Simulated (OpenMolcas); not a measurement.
# SbF3 (antimony trifluoride): CISD/ANO-R0 (BSS)

Aim: the energy difference between two shapes of SbF3 (antimony trifluoride) at CISD/ANO-R0 (BSS), from 2 runs. 

The calculation is run with OpenMolcas 26.06.

1 further run of the same task is left out (set aside as unsound or not needed).

## (1) The system as given

SbF3 has 4 atoms, charge 0, and is taken as a singlet. As SMILES, `[F][Sb]([F])[F]`. The shape comes from GFN2-xTB, which is rough for such elements, and wasn't checked as a minimum.

Bond lengths: F1–Sb2 1.951 Å, Sb2–F3 1.949 Å, Sb2–F4 1.949 Å. Angles: F1–Sb2–F3 88.2°, F1–Sb2–F4 87.6°, F3–Sb2–F4 88.4°.

## (2) A single-point energy at CISD/ANO-R0 (BSS)

run.input

```
&GATEWAY
  Coord
  4
  angstrom
  F       -1.506110      -0.364640       0.351400
  Sb       0.150400       0.642200       0.571070
  F        1.119060      -1.044720       0.449900
  F        0.236650       0.767160      -1.372380
  Basis=ANO-R0
  Group=NoSym
  RBSS

&SEWARD
  Expert

&SCF
  PrOrbitals=1 2

&MOTRA
  Frozen=21

&GUGA
  Electrons=36
  Spin=1
  Inactive=18
  Active=0
  CIAll=1

&CPF
  SDCI
```

Run with:

```bash
$ export MOLCAS_MEM=1860
$ pymolcas run.input > run.log
```

Output:

```text
--- Start Module: gateway ---
[...]
--- Stop Module: gateway /rc=_RC_ALL_IS_WELL_ ---
[...]
 ###    WARNING:  EXPERT option is ON!                                       ###
 ###############################################################################
               SEWARD will generate:
[...]
      Basis functions           42
[...]
       Convergence after  11 Iterations
[...]
::    Total SCF energy                              -6775.8306211975
[...]
      Total spin, S                                     0.0000000000
[...]
      *** WARNING: Default frozen orbitals is overwritten by user input.
      *** Default values:  21
[...]
--- Start Module: guga ---
[...]
--- Stop Module: guga /rc=_RC_ALL_IS_WELL_ ---
--- Start Module: cpf ---
[...]
      Active orbitals                            0       0
[...]
      Spin quantum number                      0.0
[...]
     FINAL CI ENERGY         -6775.96048591
     FINAL CORRELATION ENERGY   -0.12986471  REFERENCE ENERGY   -6775.83062120
[...]
     REL. CI ENERGY          -6775.96048591
[...]
      Total electronic charge=   78.000000
      Total            charge=    0.000000
[...]
      Dipole Moment (debye):
      Origin of the operator (angstrom)=    0.0862    0.3679    0.3271
                   X=  2.3262E-01               Y=  9.6077E-01               Z=  8.5763E-01           Total=  1.3087E+00
      Quadrupole Moment (debye*angstrom):
[...]
--- Stop Module: cpf /rc=_RC_ALL_IS_WELL_ ---
[...]
```

Run time: 5.1 s. Hardware: 1 thread of Arm Neoverse V1, shared host; peak memory 0.41 GiB.

## (3) The distorted shape

run.inp

```
&gateway
  coord
  4
  angstrom
  F       -1.500240      -0.323959       0.298084
  Sb       0.073262       0.646673       0.542467
  F        1.133894      -1.055613       0.482105
  F        0.135748       0.748123      -1.319435
  basis=ANO-R0
  group=NoSym
  rbss

&seward
  expert

&scf
  prorbitals=1 2

&motra
  frozen=21

&guga
  electrons=36
  spin=1
  inactive=18
  active=0
  ciall=1

&cpf
  sdci
```

Run with:

```bash
$ export MOLCAS_MEM=1860
$ pymolcas run.inp > run.log
```

Output:

```text
--- Start Module: gateway ---
[...]
--- Stop Module: gateway /rc=_RC_ALL_IS_WELL_ ---
[...]
 ###    WARNING:  EXPERT option is ON!                                       ###
 ###############################################################################
               SEWARD will generate:
[...]
      Basis functions           42
[...]
       Convergence after  11 Iterations
[...]
::    Total SCF energy                              -6775.8174152751
[...]
      Total spin, S                                     0.0000000000
[...]
      *** WARNING: Default frozen orbitals is overwritten by user input.
      *** Default values:  21
[...]
--- Start Module: guga ---
[...]
--- Stop Module: guga /rc=_RC_ALL_IS_WELL_ ---
--- Start Module: cpf ---
[...]
      Active orbitals                            0       0
[...]
      Spin quantum number                      0.0
[...]
     FINAL CI ENERGY         -6775.94172370
     FINAL CORRELATION ENERGY   -0.12430843  REFERENCE ENERGY   -6775.81741528
[...]
     REL. CI ENERGY          -6775.94172370
[...]
      Total electronic charge=   78.000000
      Total            charge=    0.000000
[...]
      Dipole Moment (debye):
      Origin of the operator (angstrom)=    0.0252    0.3721    0.3111
                   X=  8.7156E-02               Y=  1.0624E+00               Z=  7.9817E-01           Total=  1.3316E+00
      Quadrupole Moment (debye*angstrom):
[...]
--- Stop Module: cpf /rc=_RC_ALL_IS_WELL_ ---
[...]
```

Wall time 5.1 s (1 thread of Arm Neoverse V1, shared host); peak memory 0.41 GiB.

## (4) Outcome

Level: CISD/ANO-R0 (BSS), 21 core orbitals frozen.

```
                                                     quantity           value
                                    first shape: total energy  -6775.96049 Eh
              first shape: dipole moment (mean-field density)          2.35 D
             first shape: HOMO energy (Hartree–Fock orbitals)        -9.91 eV
             first shape: LUMO energy (Hartree–Fock orbitals)         4.20 eV
           first shape: HOMO–LUMO gap (Hartree–Fock orbitals)        14.10 eV
    first shape: correlation energy (21 core orbitals frozen)      -129.9 mEh
                                distorted shape: total energy  -6775.94172 Eh
          distorted shape: dipole moment (mean-field density)          2.34 D
         distorted shape: HOMO energy (Hartree–Fock orbitals)        -9.80 eV
         distorted shape: LUMO energy (Hartree–Fock orbitals)         4.45 eV
       distorted shape: HOMO–LUMO gap (Hartree–Fock orbitals)        14.26 eV
distorted shape: correlation energy (21 core orbitals frozen)      -124.3 mEh
                       energy change with the atoms displaced        0.511 eV
```

In words: With the atoms displaced the energy rises by 0.51 eV (49.3 kJ/mol). The first shape isn't relaxed at this level, so the change isn't measured from a minimum. The minimal basis adds a large error of its own. Mulliken charges (first shape) of the mean-field density run from -0.33 on F3 to +0.99 on Sb2. Mulliken charges (distorted shape) of the mean-field density run from -0.36 on F1 to +1.04 on Sb2.
